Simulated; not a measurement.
**6 H2O + 1 Na + 1 OH in a periodic box: molecular dynamics**

Aim: see how the packed molecules move, order and perhaps react. The start is relaxed first. Runs: 80 steps of 0.75 fs under a Langevin thermostat at 300 K; 110 steps of 0.5 fs under a Langevin thermostat at 300 K. The molecules were packed at random to 0.844 g/cm³.

Method: DFT r2SCAN, plane waves, PAW, scalar-relativistic, no spin polarisation.

## 1. The structure to begin with

The cell holds 21 atoms (H13NaO7): a = 6.628 Å, b = 6.628 Å, c = 6.628 Å, α = 90.00°, β = 90.00°, γ = 90.00°.

As a file:

```xyz
21
Lattice="6.6282 0.0000 0.0000 0.0000 6.6282 0.0000 0.0000 0.0000 6.6282" Properties=species:S:1:pos:R:3 pbc="T T T"
O     5.0823   -0.0209    3.1289
H     5.0038    0.8217    2.6577
H     5.0415   -0.6868    2.4267
O     3.3380    1.2720    6.2749
H     3.6642    1.5444    7.1453
H     4.1439    1.0950    5.7676
O     1.8878    5.0577    6.1672
H     1.9646    5.9885    5.9106
H     1.9750    4.5762    5.3313
O     0.8109    0.7673    1.9225
H     0.5684    0.0077    1.3726
H     0.1524    1.4404    1.6958
O     3.9571    4.0916    2.3676
H     3.8046    4.8849    1.8332
H     3.7788    3.3605    1.7579
O     6.7566    4.7821    4.0310
H     7.0816    5.3977    3.3576
H     5.8366    5.0512    4.1700
Na    5.2233    3.5133    6.1040
O     1.5783    3.1681    2.8273
H     2.4711    2.7674    2.7954
```

## 2. Preparing the start

input.yaml

```yaml
accuracy: low
crystal:
  lattice:
    - [6.628223, 0.0, 0.0]
    - [0.0, 6.628223, 0.0]
    - [0.0, 0.0, 6.628223]
  atoms:
    - { symbol: O, position: [0.7667724, -0.0031515, 0.4720578] }
    - { symbol: H, position: [0.7549288, 0.1239655, 0.400965] }
    - { symbol: H, position: [0.760606, -0.103612, 0.3661197] }
    - { symbol: O, position: [0.5036115, 0.1919132, 0.9467016] }
    - { symbol: H, position: [0.5528175, 0.2330004, 1.0780174] }
    - { symbol: H, position: [0.625191, 0.1652033, 0.8701626] }
    - { symbol: O, position: [0.2848135, 0.7630526, 0.9304398] }
    - { symbol: H, position: [0.2963984, 0.9034818, 0.8917273] }
    - { symbol: H, position: [0.2979719, 0.6904161, 0.8043287] }
    - { symbol: O, position: [0.1223368, 0.1157605, 0.2900539] }
    - { symbol: H, position: [0.085757, 0.0011672, 0.2070869] }
    - { symbol: H, position: [0.0229901, 0.2173163, 0.2558503] }
    - { symbol: O, position: [0.5970123, 0.6173068, 0.3572064] }
    - { symbol: H, position: [0.5739937, 0.7369861, 0.2765824] }
    - { symbol: H, position: [0.5701122, 0.5069998, 0.2652175] }
    - { symbol: O, position: [1.0193695, 0.7214778, 0.6081598] }
    - { symbol: H, position: [1.0684058, 0.8143492, 0.5065549] }
    - { symbol: H, position: [0.8805716, 0.7620815, 0.6291288] }
    - { symbol: Na, position: [0.7880441, 0.5300561, 0.9209153] }
    - { symbol: O, position: [0.2381233, 0.4779667, 0.4265527] }
    - { symbol: H, position: [0.3728171, 0.4175233, 0.4217457] }
basis:
  ecutwfc: 500.0
kpoints:
  mp_grid: { grid: [1, 1, 1] }
hamiltonian:
  xc: r2scan
scf:
  occupations: { method: fermi_dirac, width: 0.05 }
  lower_state_search: "off"
relax:
  f_tol: 0.3
  max_steps: 15
  adjacent_minimum: "off"
```

Run with:

```
$ dft run input.yaml --threads 1 --pin off --max-ram 3072MiB --backend cpu --events-out ev --progress --plain --runs-dir out
```

The log of the run, cut to the lines that bear on the results:

```text
settings of this run that can trade accuracy for cost: accuracy: low. Do not mix this run's numbers with those of runs without the same settings; the input reference describes each key
Warning: RAYON_NUM_THREADS=1 ignored (pool sized by the plan → 1); use --threads N
[...]
Pseudopotentials: kind: paw
Pseudopotential: O, paw, valence charge 6, recommended cutoff 500 eV (meta_gga), O.paw
Pseudopotential: H, paw, valence charge 1, recommended cutoff 500 eV (meta_gga), H.paw
Pseudopotential: Na, paw, valence charge 9, recommended cutoff 500 eV (meta_gga), Na.paw
Functional definition: r2SCAN
[...]
Crystal: 21 atoms, lattice volume = 291.200 Å³
[...]
k-points: 1
[...]
SCF iter   1: F=-5671.065633 eV  HF=-5673.168697 eV  |F-HF|=2.10e0  |Δ(HF+E_count)|=         —  Δρ=1.96e-2  dr2=1.99e0  dr2_τ=1.11e0  ethr=1.77e-3  ⟨swp⟩=6.0  Hψ=243  notcnv=0  defer=9
[...]
relax step   1: F+E_penalty+E_count = -5672.40995782 eV  Δ(F+E_penalty+E_count) = +0.000e0 eV  max|allowed force component| = 1.582e0 eV/Å  Δτ_max = 0.0000 Å  (11 SCF iters, dr2 threshold 1.00e-4 eV, accepted)
[...]
relax step   4: F+E_penalty+E_count = -5675.16840458 eV  Δ(F+E_penalty+E_count) = -9.811e-1 eV  max|allowed force component| = 3.113e0 eV/Å  Δτ_max = 0.1948 Å  (7 SCF iters, dr2 threshold 1.00e-4 eV, accepted)
[...]
relax step   5: F+E_penalty+E_count = -5676.07306143 eV  Δ(F+E_penalty+E_count) = -9.047e-1 eV  max|allowed force component| = 1.892e0 eV/Å  Δτ_max = 0.1949 Å  (7 SCF iters, dr2 threshold 1.00e-4 eV, accepted)
[...]
```

## 3. More of the same log: start relaxed

Output, continued:

```text
relax step   6: F+E_penalty+E_count = -5676.84600962 eV  Δ(F+E_penalty+E_count) = -7.729e-1 eV  max|allowed force component| = 1.325e0 eV/Å  Δτ_max = 0.1949 Å  (7 SCF iters, dr2 threshold 1.00e-4 eV, accepted)
automatic band count: iteration 1 solves 37 bands in place of 53: the levels show a gap, and the empty bands left out lie too high to hold charge; the band table lists the bands solved (type scf.n_extra_bands for more)
preconditioner: auto → Resta (q_TF=auto, 2.119 Å⁻¹)  ε∞=2.8  [insulator: Δε(μ)=2.363 eV  Ē_g=10.759 eV  σ=0.050 eV  W_gap=1.00  n_scr=32 (ndim 8)  ℏωp=14.4 eV  f_vac=0.380  D(μ)=0.00/eV (n_scr^D=0)  ε∞_Penn≈2.8]
relax step   7: F+E_penalty+E_count = -5677.37342932 eV  Δ(F+E_penalty+E_count) = -5.274e-1 eV  max|allowed force component| = 1.111e0 eV/Å  Δτ_max = 0.1949 Å  (7 SCF iters, dr2 threshold 1.00e-4 eV, accepted)
automatic band count: iteration 1 solves 37 bands in place of 53: the levels show a gap, and the empty bands left out lie too high to hold charge; the band table lists the bands solved (type scf.n_extra_bands for more)
preconditioner: auto → Resta (q_TF=auto, 2.119 Å⁻¹)  ε∞=2.8  [insulator: Δε(μ)=2.565 eV  Ē_g=10.780 eV  σ=0.050 eV  W_gap=1.00  n_scr=32 (ndim 8)  ℏωp=14.4 eV  f_vac=0.391  D(μ)=0.00/eV (n_scr^D=0)  ε∞_Penn≈2.8  vacuum switching on, ρ_ref=8.4e-3 e/Å³]
relax step   8: F+E_penalty+E_count = -5677.81101253 eV  Δ(F+E_penalty+E_count) = -4.376e-1 eV  max|allowed force component| = 1.146e0 eV/Å  Δτ_max = 0.2000 Å  (7 SCF iters, dr2 threshold 1.00e-4 eV, accepted)
automatic band count: iteration 1 solves 37 bands in place of 53: the levels show a gap, and the empty bands left out lie too high to hold charge; the band table lists the bands solved (type scf.n_extra_bands for more)
preconditioner: auto → Resta (q_TF=auto, 2.119 Å⁻¹)  ε∞=2.8  [insulator: Δε(μ)=2.958 eV  Ē_g=10.889 eV  σ=0.050 eV  W_gap=1.00  n_scr=32 (ndim 8)  ℏωp=14.4 eV  f_vac=0.396  D(μ)=0.00/eV (n_scr^D=0)  ε∞_Penn≈2.8  vacuum switching on, ρ_ref=8.6e-3 e/Å³]
relax step   9: F+E_penalty+E_count = -5678.26552347 eV  Δ(F+E_penalty+E_count) = -4.545e-1 eV  max|allowed force component| = 8.850e-1 eV/Å  Δτ_max = 0.1932 Å  (7 SCF iters, dr2 threshold 1.00e-4 eV, accepted)
automatic band count: iteration 1 solves 37 bands in place of 53: the levels show a gap, and the empty bands left out lie too high to hold charge; the band table lists the bands solved (type scf.n_extra_bands for more)
preconditioner: auto → Resta (q_TF=auto, 2.119 Å⁻¹)  ε∞=2.7  [insulator: Δε(μ)=3.210 eV  Ē_g=10.961 eV  σ=0.050 eV  W_gap=1.00  n_scr=32 (ndim 8)  ℏωp=14.4 eV  f_vac=0.401  D(μ)=0.00/eV (n_scr^D=0)  ε∞_Penn≈2.7  vacuum switching on, ρ_ref=8.7e-3 e/Å³]
relax step  10: F+E_penalty+E_count = -5678.60744764 eV  Δ(F+E_penalty+E_count) = -3.419e-1 eV  max|allowed force component| = 1.025e0 eV/Å  Δτ_max = 0.1950 Å  (7 SCF iters, dr2 threshold 1.00e-4 eV, accepted)
automatic band count: iteration 1 solves 37 bands in place of 53: the levels show a gap, and the empty bands left out lie too high to hold charge; the band table lists the bands solved (type scf.n_extra_bands for more)
preconditioner: auto → Resta (q_TF=auto, 2.119 Å⁻¹)  ε∞=2.7  [insulator: Δε(μ)=3.392 eV  Ē_g=11.022 eV  σ=0.050 eV  W_gap=1.00  n_scr=32 (ndim 8)  ℏωp=14.4 eV  f_vac=0.406  D(μ)=0.00/eV (n_scr^D=0)  ε∞_Penn≈2.7  vacuum switching on, ρ_ref=8.8e-3 e/Å³]
relax step  11: F+E_penalty+E_count = -5678.89462045 eV  Δ(F+E_penalty+E_count) = -2.872e-1 eV  max|allowed force component| = 8.088e-1 eV/Å  Δτ_max = 0.1936 Å  (7 SCF iters, dr2 threshold 1.00e-4 eV, accepted)
automatic band count: iteration 1 solves 37 bands in place of 53: the levels show a gap, and the empty bands left out lie too high to hold charge; the band table lists the bands solved (type scf.n_extra_bands for more)
preconditioner: auto → Resta (q_TF=auto, 2.119 Å⁻¹)  ε∞=2.4  [insulator: Δε(μ)=3.510 eV  Ē_g=13.404 eV  σ=0.050 eV  W_gap=1.00  n_scr=32 (ndim 8)  ℏωp=15.7 eV  f_vac=0.409  D(μ)=0.00/eV (n_scr^D=0)  ε∞_Penn≈2.4  vacuum switching on, ρ_ref=1.3e-2 e/Å³]
relax step  12: F+E_penalty+E_count = -5679.08365371 eV  Δ(F+E_penalty+E_count) = -1.890e-1 eV  max|allowed force component| = 1.071e0 eV/Å  Δτ_max = 0.1952 Å  (7 SCF iters, dr2 threshold 1.00e-4 eV, accepted)
automatic band count: iteration 1 solves 37 bands in place of 53: the levels show a gap, and the empty bands left out lie too high to hold charge; the band table lists the bands solved (type scf.n_extra_bands for more)
preconditioner: auto → Resta (q_TF=auto, 2.119 Å⁻¹)  ε∞=2.4  [insulator: Δε(μ)=3.606 eV  Ē_g=13.466 eV  σ=0.050 eV  W_gap=1.00  n_scr=32 (ndim 8)  ℏωp=15.7 eV  f_vac=0.412  D(μ)=0.00/eV (n_scr^D=0)  ε∞_Penn≈2.4  vacuum switching on, ρ_ref=1.3e-2 e/Å³]
relax step  13: F+E_penalty+E_count = -5679.23457217 eV  Δ(F+E_penalty+E_count) = -1.509e-1 eV  max|allowed force component| = 6.757e-1 eV/Å  Δτ_max = 0.1951 Å  (7 SCF iters, dr2 threshold 1.00e-4 eV, accepted)
automatic band count: iteration 1 solves 37 bands in place of 53: the levels show a gap, and the empty bands left out lie too high to hold charge; the band table lists the bands solved (type scf.n_extra_bands for more)
preconditioner: auto → Resta (q_TF=auto, 2.119 Å⁻¹)  ε∞=2.3  [insulator: Δε(μ)=3.729 eV  Ē_g=13.585 eV  σ=0.050 eV  W_gap=1.00  n_scr=32 (ndim 8)  ℏωp=15.7 eV  f_vac=0.415  D(μ)=0.00/eV (n_scr^D=0)  ε∞_Penn≈2.3  vacuum switching on, ρ_ref=1.3e-2 e/Å³]
relax step  14: F+E_penalty+E_count = -5679.33109186 eV  Δ(F+E_penalty+E_count) = -9.652e-2 eV  max|allowed force component| = 4.852e-1 eV/Å  Δτ_max = 0.1961 Å  (6 SCF iters, dr2 threshold 1.00e-4 eV, accepted)
automatic band count: iteration 1 solves 37 bands in place of 53: the levels show a gap, and the empty bands left out lie too high to hold charge; the band table lists the bands solved (type scf.n_extra_bands for more)
preconditioner: auto → Resta (q_TF=auto, 2.119 Å⁻¹)  ε∞=2.3  [insulator: Δε(μ)=3.836 eV  Ē_g=13.682 eV  σ=0.050 eV  W_gap=1.00  n_scr=32 (ndim 8)  ℏωp=15.7 eV  f_vac=0.419  D(μ)=0.00/eV (n_scr^D=0)  ε∞_Penn≈2.3  vacuum switching on, ρ_ref=1.4e-2 e/Å³]
relax step  15: F+E_penalty+E_count = -5679.39939988 eV  Δ(F+E_penalty+E_count) = -6.831e-2 eV  max|allowed force component| = 2.995e-1 eV/Å  Δτ_max = 0.1987 Å  (9 SCF iters, accepted)
preconditioner: auto → Resta (q_TF=auto, 2.119 Å⁻¹)  ε∞=1.9  [insulator: Δε(μ)=3.821 eV  Ē_g=15.989 eV  σ=0.050 eV  W_gap=1.00  n_scr=32 (ndim 8)  ℏωp=15.4 eV  f_vac=0.417  D(μ)=0.00/eV (n_scr^D=0)  ε∞_Penn≈1.9]
Free energy (F): -5679.399400 eV
Harris-Foulkes:  -5679.399400 eV  (|F-HF|=2.82e-9)
Internal energy: -5679.399400 eV  (E = F + TS)
E sigma→0 (E₀):  -5679.399400 eV
Fermi energy:    -0.673272 eV
--- Per-component energies (eV) ---
  E_band       = -856.978315
  E_kinetic    = 1532.282670
  E_local      = -6563.730131  (includes V_loc(G=0)·N_el)
  E_nonlocal   = 471.286066
  E_hartree    = 2460.738187
[...]
  E_xc         = -661.504603
  E_vxc        = -961.631671  (∫ρ·V_xc dr)
  E_paw        = -1398.516435  (= ΣΔE_a)
  E_vpaw       = -325.657313  (= ΣTr[D̂ρ^β])
  E_aug_tail   = 0.001768  (compensation charges beyond the density's cutoff)
  E_vtau       = 68.993320  (kinetic-family band-sum trace: ∫τ·v_τ [+ j·A + Jᵃ·Aᵃ] dr)
  E_ewald      = -1519.707069
  E_core_change = -0.249854  (= ΣΔE_core)
  E_smearing   = -0.000000  (= −TS)
  E_closure    = -0.000000  (closes the sum)
  Σ components = -5679.399400   (vs F -5679.399400, Δ=0.00e0)
--- Forces (eV/Å), atoms counted from 1 ---
  atom   1  O     -0.07293725    -0.00472527    -0.26232153
  atom   2  H      0.03569143     0.03131471     0.07633344
  atom   3  H      0.03482285     0.05884035     0.18977835
  atom   4  O      0.10889049    -0.19719789     0.10707070
  atom   5  H      0.04488959     0.08443389    -0.29949552
  atom   6  H     -0.08189185     0.06539130     0.02851159
  atom   7  O      0.01027471    -0.04870166     0.04858222
  atom   8  H      0.04714831     0.05698832    -0.05075070
  atom   9  H     -0.02024310    -0.02573723     0.01598446
  atom  10  O      0.12548650    -0.00223011    -0.11087551
  atom  11  H     -0.13015557     0.03282812     0.14963029
  atom  12  H     -0.09988846    -0.00896073     0.04111009
  atom  13  O     -0.18509233    -0.00774765     0.00966027
  atom  14  H      0.10163734     0.01566185     0.00625621
  atom  15  H      0.06753539    -0.01147025     0.00327456
  atom  16  O     -0.09025831     0.16169598    -0.05538689
  atom  17  H      0.12454635    -0.10368793    -0.06754082
  atom  18  H      0.03377038    -0.08001559     0.11264201
  atom  19  Na    -0.00775394    -0.02791587     0.00385761
  atom  20  O     -0.05770761    -0.00854011     0.05405614
  atom  21  H      0.01121590     0.01999754    -0.00018586
  max |Σ_I F_I| component: 2.22e-4 eV/Å
--- Relaxed structure (15 steps of the walk, 15 accepted, 0 SCFs on fresh bases) ---
  F+E_penalty+E_count = -5679.39939988 eV   max|allowed force component| = 2.995e-1 eV/Å
  atoms:
    - { symbol: O, position: [0.7598639012572457, -0.06001942054625527, 0.5332388896507024] }
    - { symbol: H, position: [0.8527312737808657, 0.02522658368327435, 0.4537578535018585] }
    - { symbol: H, position: [0.6815133751686816, -0.1349236117221494, 0.4328554490684811] }
    - { symbol: O, position: [0.604343177673175, 0.25413869967811126, 0.8735472251739824] }
    - { symbol: H, position: [0.5948146166035162, 0.1900626195298866, 1.0043881617474655] }
    - { symbol: H, position: [0.6727536455944323, 0.15849957468773204, 0.7861953242227114] }
    - { symbol: O, position: [0.38172476307358066, 0.8001622803458586, 0.8391685249759755] }
    - { symbol: H, position: [0.39826416487079086, 0.9110418768321471, 0.7472774567826816] }
    - { symbol: H, position: [0.2517714200022269, 0.740704805944108, 0.7990079028841746] }
    - { symbol: O, position: [0.03224837868842502, 0.17783511640030775, 0.31990496618217223] }
    - { symbol: H, position: [0.1055463116087477, 0.1185264983170144, 0.20934066203649093] }
    - { symbol: H, position: [0.12530430332127954, 0.2921112087441304, 0.37004953422178877] }
    - { symbol: O, position: [0.5230058105618588, 0.6735621191275039, 0.23623789126243364] }
    - { symbol: H, position: [0.4293846479455875, 0.7474114138039557, 0.1521390492320327] }
    - { symbol: H, position: [0.4270254102251209, 0.5884114291001371, 0.32352649452176757] }
    - { symbol: O, position: [1.007144270233183, 0.6398545753350119, 0.7068492181375702] }
    - { symbol: H, position: [1.0946689119623831, 0.565060870215266, 0.6058678120323633] }
    - { symbol: H, position: [0.9436664960044521, 0.7469474094667636, 0.6272386912814188] }
    - { symbol: Na, position: [0.6881126938776037, 0.595260667223473, 0.9029602024059236] }
    - { symbol: O, position: [0.26358012081862514, 0.46364462868902684, 0.4536271273010545] }
    - { symbol: H, position: [0.34517680672821777, 0.38974135514469493, 0.5483960633769499] }
settings of this run that can trade accuracy for cost: accuracy: low. Do not mix this run's numbers with those of runs without the same settings; the input reference describes each key
```

Run time: 3.7 min. Hardware: 1 thread of Arm Neoverse V1, shared host; peak memory 0.6 GiB.

Step by step:

| step | energy from step 1 (eV/cell) | largest force component (eV/Å) |
| --- | --- | --- |
| 1 | 0.0000 | 1.5823 |
| 2 | -0.9603 | 2.6590 |
| 3 | -1.7774 | 2.6656 |
| 4 | -2.7584 | 3.1130 |
| 5 | -3.6631 | 1.8920 |
| 6 | -4.4361 | 1.3249 |
| 7 | -4.9635 | 1.1110 |
| 8 | -5.4011 | 1.1462 |
| 9 | -5.8556 | 0.8850 |
| 10 | -6.1975 | 1.0251 |
| 11 | -6.4847 | 0.8088 |
| 12 | -6.6737 | 1.0714 |
| 13 | -6.8246 | 0.6757 |
| 14 | -6.9211 | 0.4852 |
| 15 | -6.9894 | 0.2995 |

Step 1 is the start.

The atom that moved most is H17, by 1.79 Å.

## 4. Run 1

80 steps of 0.75 fs under a Langevin thermostat at 300 K, from the relaxed start. H is given a mass of 2.014 u.

input.yaml

```yaml
accuracy: low
crystal:
  lattice:
    - [6.628223, 0.0, 0.0]
    - [0.0, 6.628223, 0.0]
    - [0.0, 0.0, 6.628223]
  atoms:
    - { symbol: O, position: [0.7598639, -0.06001942, 0.53323889] }
    - { symbol: H, position: [0.85273127, 0.02522658, 0.45375785] }
    - { symbol: H, position: [0.68151338, -0.13492361, 0.43285545] }
    - { symbol: O, position: [0.60434318, 0.2541387, 0.87354723] }
    - { symbol: H, position: [0.59481462, 0.19006262, 1.00438816] }
    - { symbol: H, position: [0.67275365, 0.15849957, 0.78619532] }
    - { symbol: O, position: [0.38172476, 0.80016228, 0.83916852] }
    - { symbol: H, position: [0.39826416, 0.91104188, 0.74727746] }
    - { symbol: H, position: [0.25177142, 0.74070481, 0.7990079] }
    - { symbol: O, position: [0.03224838, 0.17783512, 0.31990497] }
    - { symbol: H, position: [0.10554631, 0.1185265, 0.20934066] }
    - { symbol: H, position: [0.1253043, 0.29211121, 0.37004953] }
    - { symbol: O, position: [0.52300581, 0.67356212, 0.23623789] }
    - { symbol: H, position: [0.42938465, 0.74741141, 0.15213905] }
    - { symbol: H, position: [0.42702541, 0.58841143, 0.32352649] }
    - { symbol: O, position: [1.00714427, 0.63985458, 0.70684922] }
    - { symbol: H, position: [1.09466891, 0.56506087, 0.60586781] }
    - { symbol: H, position: [0.9436665, 0.74694741, 0.62723869] }
    - { symbol: Na, position: [0.68811269, 0.59526067, 0.9029602] }
    - { symbol: O, position: [0.26358012, 0.46364463, 0.45362713] }
    - { symbol: H, position: [0.34517681, 0.38974136, 0.54839606] }
basis:
  ecutwfc: 500.0
kpoints:
  mp_grid: { grid: [1, 1, 1] }
hamiltonian:
  xc: r2scan
scf:
  occupations: { method: fermi_dirac, width: 0.05 }
  lower_state_search: "off"
md:
  timestep: 0.75
  n_steps: 80
  ensemble: nvt_langevin
  temperature: 300.0
  initial_velocities: maxwell_boltzmann
  seed: 926650
  friction: 0.02
  masses: [{ species: H, mass: 2.014 }]
```

Run with:

```
$ dft run input.yaml --threads 1 --pin off --max-ram 3072MiB --backend cpu --events-out ev --progress --plain --runs-dir out
```

The log of the run, cut to the lines that bear on the results:

```text
Warning: md: disabling space-group detection — thermal motion breaks the input geometry's symmetry, so no spatial operation reduces the k-mesh or symmetrises the density; time reversal is kept, so that k and −k are solved as one point where they differ and the mesh holds both, and exact [...]
settings of this run that can trade accuracy for cost: accuracy: low. Do not mix this run's numbers with those of runs without the same settings; the input reference describes each key
Warning: RAYON_NUM_THREADS=1 ignored (pool sized by the plan → 1); use --threads N
[...]
[... 1 set-up line as earlier in the session ...]
[...]
Bands: 53, of which v1, the nominal top of the filled ones, is band 32 counted from 1 (31 counted from 0)
Symmetry: 1 space group operations
k-points: 1
[...]
SCF iter   1: F=-5679.348266 eV  HF=-5679.743425 eV  |F-HF|=3.95e-1  |Δ(HF+E_count)|=         —  Δρ=6.03e-3  dr2=1.14e-1  dr2_τ=9.73e-1  ethr=1.77e-3  ⟨swp⟩=6.0  Hψ=243  notcnv=0  defer=12
[...]
md step     0: t =     0.00 fs  T =   285.7 K  F+E_penalty+E_count = -5679.39939988 eV  E_kin = 0.775560 eV  (9 SCF iters)
[...]
md step     5: t =     3.75 fs  T =   231.8 K  F+E_penalty+E_count = -5679.18691650 eV  E_kin = 0.629250 eV  (6 SCF iters)
md step     6: t =     4.50 fs  T =   244.9 K  F+E_penalty+E_count = -5679.17496645 eV  E_kin = 0.664712 eV  (6 SCF iters)
```

## 5. The log goes on: dynamics from the start

The log, continued, cut to the lines that bear on the results:

```text
md step     7: t =     5.25 fs  T =   237.8 K  F+E_penalty+E_count = -5679.17728194 eV  E_kin = 0.645534 eV  (6 SCF iters)
[...]
md step    24: t =    18.00 fs  T =   215.5 K  F+E_penalty+E_count = -5678.99204449 eV  E_kin = 0.584966 eV  (6 SCF iters)
[...]
md step    41: t =    30.75 fs  T =   320.5 K  F+E_penalty+E_count = -5679.05801023 eV  E_kin = 0.869923 eV  (6 SCF iters)
[...]
  atom   6  H      0.31794540     0.07334565    -0.03287850
  atom   7  O      0.32499309     0.07134077    -0.29174886
  atom   8  H     -0.89826086    -0.59262503     0.54326607
[...]
--- MD trajectory: 80 steps, t = 0.0 → 60.0 fs ---
  final state: T = 284.4 K   F+E_penalty+E_count = -5678.78262787 eV   E_kin = 0.772080 eV
settings of this run that can trade accuracy for cost: accuracy: low. Do not mix this run's numbers with those of runs without the same settings; the input reference describes each key
```

It took 16 min on 1 thread of Arm Neoverse V1, shared host; peak memory 0.64 GiB.

(Continued in part 2 of 3.)
